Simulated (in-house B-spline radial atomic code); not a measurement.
# Hs²⁷⁺: binding energies from hole states

Aim: binding energies of the shells of Hs²⁷⁺, from runs with electrons taken out, set against the orbital energies of the parent.

Program: in-house B-spline radial atomic code version 1. Level of theory: Dirac-Hartree-Fock, average of configuration, Fermi nucleus, basis-set limit. These are calculated values, not measurements, unless marked.

### Step 1. Starting point

```
element       : hassium (Z = 108)
charge        : +27
electrons     : 81
configuration : [Xe] 4f14 5d10 5f1 6s2
Hamiltonian   : Dirac-Coulomb
nucleus       : Fermi, rms radius 5.967 fm
```

The outer shells:

[Xe] 4f14 5d10 5f1 6s2
```
[Xe] core
4f [↑↓][↑↓][↑↓][↑↓][↑↓][↑↓][↑↓]
5d [↑↓][↑↓][↑↓][↑↓][↑↓]
5f [↑ ][  ][  ][  ][  ][  ][  ]
6s [↑↓]
```

The boxes draw the filling by Hund's rule, which heavy ions in jj coupling don't follow; these runs average over all states of the configuration.

The configuration is taken from the isoelectronic series, and need not be the lowest at this charge.

The run's settings:

```ini
Z = 108
electrons = 81.0
configuration = [Xe] 4f14 5d10 5f1 6s2
hamiltonian = dirac
method = hf
spin_polarised = False
nucleus = fermi
rms_radius = 5.966643181944908
mass_number = 269
atomic_mass = 269.133649
speed_of_light = 137.035999084
```

The reference is known from an earlier run: -42555.810284 hartree in all. Up to eight levels, counted from the top:

```csv
orbital,occupation,energy (eV),<r> (bohr)
5s1/2,2,-1369.76,0.4787
5p1/2,2,-1262.19,0.4871
5p3/2,4,-1080.45,0.5551
5d3/2,4,-916.08,0.5766
5d5/2,6,-887.19,0.5958
5f5/2,0.428571,-700.99,0.6354
5f7/2,0.571429,-694.27,0.6440
6s1/2,2,-691.00,0.8498
```

### Step 2. The 3d5/2 hole

In configurations, a minus sign after the shell means j = l − 1/2 and a plus sign j = l + 1/2; the count of electrons follows.

Settings: those of step 1 with these lines changed.

```diff
@@ -1,4 +1,4 @@
 Z = 108
-electrons = 81.0
-configuration = [Xe] 4f14 5d10 5f1 6s2
+electrons = 80.0
+configuration = 1s2 2s2 2p6 3s2 3p6 3d-4 3d+5 4s2 4p6 4d10 4f14 5s2 5p6 5d10 5f1 6s2
 hamiltonian = dirac
```

From the run's result record (rounded, not every field):

```text
{
  "status": "converged",
  "iterations": 9,
  "energy [hartree]": {"total": -42322.4031002, "kinetic": 58263.7340297, "nuclear": -112798.458147, "coulomb": 12797.8225514, "exact_exchange": -585.501534692},
  "breit [hartree]": {"gaunt": 76.23922, "retardation": -7.775716, "frequency_dependence": -2.160368},
  "qed [hartree]": {"self_energy": 71.59392, "uehling": -23.76276, "wichmann_kroll": 1.467791},
  "recoil [hartree]": 0.04442486,
  "total_with_corrections [hartree]": -42206.7565859,
  "orbitals [hartree, bohr; first row names the columns]": [
    ["name", "occ", "eps", "<r>"],
    ["1s1/2", 2.0, -6446.1231, 0.010518],
    ["2s1/2", 2.0, -1322.115, 0.043168],
    ["2p1/2", 2.0, -1283.9103, 0.033921],
    ["2p3/2", 4.0, -958.84864, 0.046541],
    ["3s1/2", 2.0, -377.59542, 0.11351],
    ["3p1/2", 2.0, -359.97848, 0.1054],
    ["3p3/2", 4.0, -280.67546, 0.1277],
    ["3d3/2", 4.0, -254.08351, 0.10907],
    ["3d5/2", 5.0, -239.92563, 0.11582],
    ["4s1/2", 2.0, -128.1917, 0.2425],
    ["4p1/2", 2.0, -119.64935, 0.23834],
    ["4p3/2", 4.0, -96.836968, 0.27793],
    ["4d3/2", 4.0, -83.655234, 0.26894],
    ["4d5/2", 6.0, -79.714901, 0.2794],
    ["4f5/2", 6.0, -62.437369, 0.25832],
    ["4f7/2", 8.0, -61.209321, 0.26369],
    ["5s1/2", 2.0, -52.378472, 0.47387],
    ["5p1/2", 2.0, -48.413897, 0.48144],
    ["5p3/2", 4.0, -41.534946, 0.54804],
    ["5d3/2", 4.0, -35.4655, 0.56707],
    ["5d5/2", 6.0, -34.346621, 0.58597],
    ["5f5/2", 0.42857, -27.446088, 0.61958],
    ["5f7/2", 0.57143, -27.161515, 0.62845],
    ["6s1/2", 2.0, -26.695089, 0.83657]
  ],
  "sum_r [bohr^k]": {"-1": 1045.039, "1": 22.99505, "2": 10.99339},
  "energy_minus_base [hartree]": 233.407184,
  "energy_minus_base_with_corrections [hartree]": 232.995219
}
```

Wall time 1.2 s (1 thread, shared host).

energy_minus_base is the energy less that of the reference run.

### Step 3. The 4s hole

Settings: those of step 2 with these lines changed.

```diff
@@ -2,3 +2,3 @@
 electrons = 80.0
-configuration = 1s2 2s2 2p6 3s2 3p6 3d-4 3d+5 4s2 4p6 4d10 4f14 5s2 5p6 5d10 5f1 6s2
+configuration = 1s2 2s2 2p6 3s2 3p6 3d10 4s1 4p6 4d10 4f14 5s2 5p6 5d10 5f1 6s2
 hamiltonian = dirac
```

Results of the run:

```text
{
  "status": "converged",
  "iterations": 9,
  "energy [hartree]": {"total": -42431.3235058, "kinetic": 58270.5227752, "nuclear": -112997.728001, "coulomb": 12884.9391003, "exact_exchange": -589.057379959},
  "breit [hartree]": {"gaunt": 76.47188, "retardation": -7.817664, "frequency_dependence": -2.172321},
  "qed [hartree]": {"self_energy": 71.26149, "uehling": -23.63727, "wichmann_kroll": 1.460688},
  "recoil [hartree]": 0.04395501,
  "total_with_corrections [hartree]": -42315.7127507,
  "orbitals [hartree, bohr; first row names the columns]": [
    ["name", "occ", "eps", "<r>"],
    ["1s1/2", 2.0, -6443.1802, 0.010518],
    ["2s1/2", 2.0, -1318.7487, 0.04318],
    ["2p1/2", 2.0, -1280.5726, 0.033922],
    ["2p3/2", 4.0, -955.69654, 0.046563],
    ["3s1/2", 2.0, -375.48064, 0.11382],
    ["3p1/2", 2.0, -357.67449, 0.10564],
    ["3p3/2", 4.0, -279.07388, 0.128],
    ["3d3/2", 4.0, -251.74708, 0.10947],
    ["3d5/2", 6.0, -237.78447, 0.11568],
    ["4s1/2", 1.0, -127.77471, 0.24402],
    ["4p1/2", 2.0, -118.77588, 0.23927],
    ["4p3/2", 4.0, -96.207143, 0.27915],
    ["4d3/2", 4.0, -83.118434, 0.27034],
    ["4d5/2", 6.0, -79.279847, 0.28117],
    ["4f5/2", 6.0, -61.976158, 0.26034],
    ["4f7/2", 8.0, -60.86472, 0.26534],
    ["5s1/2", 2.0, -52.214203, 0.47456],
    ["5p1/2", 2.0, -48.289992, 0.48261],
    ["5p3/2", 4.0, -41.43051, 0.54927],
    ["5d3/2", 4.0, -35.364283, 0.5687],
    ["5d5/2", 6.0, -34.263459, 0.58748],
    ["5f5/2", 0.42857, -27.367438, 0.62175],
    ["5f7/2", 0.57143, -27.105462, 0.63009],
    ["6s1/2", 2.0, -26.641541, 0.83803]
  ],
  "sum_r [bohr^k]": {"-1": 1046.88, "1": 22.95041, "2": 11.01252},
  "energy_minus_base [hartree]": 124.486778,
  "energy_minus_base_with_corrections [hartree]": 124.039054
}
```

Run time: 1.2 s. Hardware: 1 thread, shared host.

### Step 4. The 4p1/2 hole

Settings: those of step 3 with these lines changed.

```diff
@@ -2,3 +2,3 @@
 electrons = 80.0
-configuration = 1s2 2s2 2p6 3s2 3p6 3d10 4s1 4p6 4d10 4f14 5s2 5p6 5d10 5f1 6s2
+configuration = 1s2 2s2 2p6 3s2 3p6 3d10 4s2 4p-1 4p+4 4d10 4f14 5s2 5p6 5d10 5f1 6s2
 hamiltonian = dirac
```

Results of the run:

```text
{
  "status": "converged",
  "iterations": 9,
  "energy [hartree]": {"total": -42439.9508871, "kinetic": 58282.7013687, "nuclear": -113014.800434, "coulomb": 12881.6639368, "exact_exchange": -589.515758024},
  "breit [hartree]": {"gaunt": 76.31291, "retardation": -7.809802, "frequency_dependence": -2.181984},
  "qed [hartree]": {"self_energy": 71.50771, "uehling": -23.72139, "wichmann_kroll": 1.464821},
  "recoil [hartree]": 0.0443819,
  "total_with_corrections [hartree]": -42324.3342401,
  "orbitals [hartree, bohr; first row names the columns]": [
    ["name", "occ", "eps", "<r>"],
    ["1s1/2", 2.0, -6443.5787, 0.010518],
    ["2s1/2", 2.0, -1318.9821, 0.043173],
    ["2p1/2", 2.0, -1280.6152, 0.033925],
    ["2p3/2", 4.0, -955.84809, 0.046561],
    ["3s1/2", 2.0, -375.66704, 0.11372],
    ["3p1/2", 2.0, -357.59777, 0.10574],
    ["3p3/2", 4.0, -279.15909, 0.128],
    ["3d3/2", 4.0, -251.77265, 0.10945],
    ["3d5/2", 6.0, -237.85271, 0.11568],
    ["4s1/2", 2.0, -127.38779, 0.24331],
    ["4p1/2", 1.0, -119.20019, 0.23996],
    ["4p3/2", 4.0, -96.415752, 0.2789],
    ["4d3/2", 4.0, -82.931792, 0.27053],
    ["4d5/2", 6.0, -79.360694, 0.28104],
    ["4f5/2", 6.0, -61.922125, 0.26034],
    ["4f7/2", 8.0, -60.906905, 0.26526],
    ["5s1/2", 2.0, -52.262045, 0.47484],
    ["5p1/2", 2.0, -48.240057, 0.4823],
    ["5p3/2", 4.0, -41.450661, 0.54913],
    ["5d3/2", 4.0, -35.350021, 0.5688],
    ["5d5/2", 6.0, -34.271947, 0.58738],
    ["5f5/2", 0.42857, -27.365096, 0.62176],
    ["5f7/2", 0.57143, -27.1085, 0.63002],
    ["6s1/2", 2.0, -26.655144, 0.83776]
  ],
  "sum_r [bohr^k]": {"-1": 1047.041, "1": 22.95112, "2": 11.01061},
  "energy_minus_base [hartree]": 115.859397,
  "energy_minus_base_with_corrections [hartree]": 115.417565
}
```

It took 1.2 s on 1 thread, shared host.

### Step 5. The 4p3/2 hole

Settings: those of step 4 with these lines changed.

```diff
@@ -2,3 +2,3 @@
 electrons = 80.0
-configuration = 1s2 2s2 2p6 3s2 3p6 3d10 4s2 4p-1 4p+4 4d10 4f14 5s2 5p6 5d10 5f1 6s2
+configuration = 1s2 2s2 2p6 3s2 3p6 3d10 4s2 4p-2 4p+3 4d10 4f14 5s2 5p6 5d10 5f1 6s2
 hamiltonian = dirac
```

Results of the run:

```text
{
  "status": "converged",
  "iterations": 9,
  "energy [hartree]": {"total": -42462.2795575, "kinetic": 58380.9143404, "nuclear": -113153.033979, "coulomb": 12900.5555569, "exact_exchange": -590.715475827},
  "breit [hartree]": {"gaunt": 76.52588, "retardation": -7.813025, "frequency_dependence": -2.136705},
  "qed [hartree]": {"self_energy": 71.53851, "uehling": -23.75344, "wichmann_kroll": 1.467149},
  "recoil [hartree]": 0.04408723,
  "total_with_corrections [hartree]": -42346.4070937,
  "orbitals [hartree, bohr; first row names the columns]": [
    ["name", "occ", "eps", "<r>"],
    ["1s1/2", 2.0, -6442.6559, 0.010518],
    ["2s1/2", 2.0, -1318.4522, 0.043177],
    ["2p1/2", 2.0, -1280.2001, 0.033922],
    ["2p3/2", 4.0, -955.3018, 0.046568],
    ["3s1/2", 2.0, -375.26741, 0.11375],
    ["3p1/2", 2.0, -357.374, 0.10565],
    ["3p3/2", 4.0, -278.73415, 0.12816],
    ["3d3/2", 4.0, -251.43529, 0.1095],
    ["3d5/2", 6.0, -237.46139, 0.11571],
    ["4s1/2", 2.0, -127.24063, 0.24332],
    ["4p1/2", 2.0, -118.83527, 0.23935],
    ["4p3/2", 3.0, -96.313669, 0.28004],
    ["4d3/2", 4.0, -83.02239, 0.27054],
    ["4d5/2", 6.0, -79.067786, 0.28142],
    ["4f5/2", 6.0, -61.829806, 0.26077],
    ["4f7/2", 8.0, -60.684933, 0.26576],
    ["5s1/2", 2.0, -52.217542, 0.47528],
    ["5p1/2", 2.0, -48.262938, 0.48293],
    ["5p3/2", 4.0, -41.398065, 0.54881],
    ["5d3/2", 4.0, -35.343933, 0.56909],
    ["5d5/2", 6.0, -34.238719, 0.58791],
    ["5f5/2", 0.42857, -27.34437, 0.62237],
    ["5f7/2", 0.57143, -27.080917, 0.63077],
    ["6s1/2", 2.0, -26.642278, 0.83814]
  ],
  "sum_r [bohr^k]": {"-1": 1048.322, "1": 22.93095, "2": 11.00569},
  "energy_minus_base [hartree]": 93.5307267,
  "energy_minus_base_with_corrections [hartree]": 93.3447112
}
```

It took 1.2 s on 1 thread, shared host.

(Continued in part 2 of 2.)
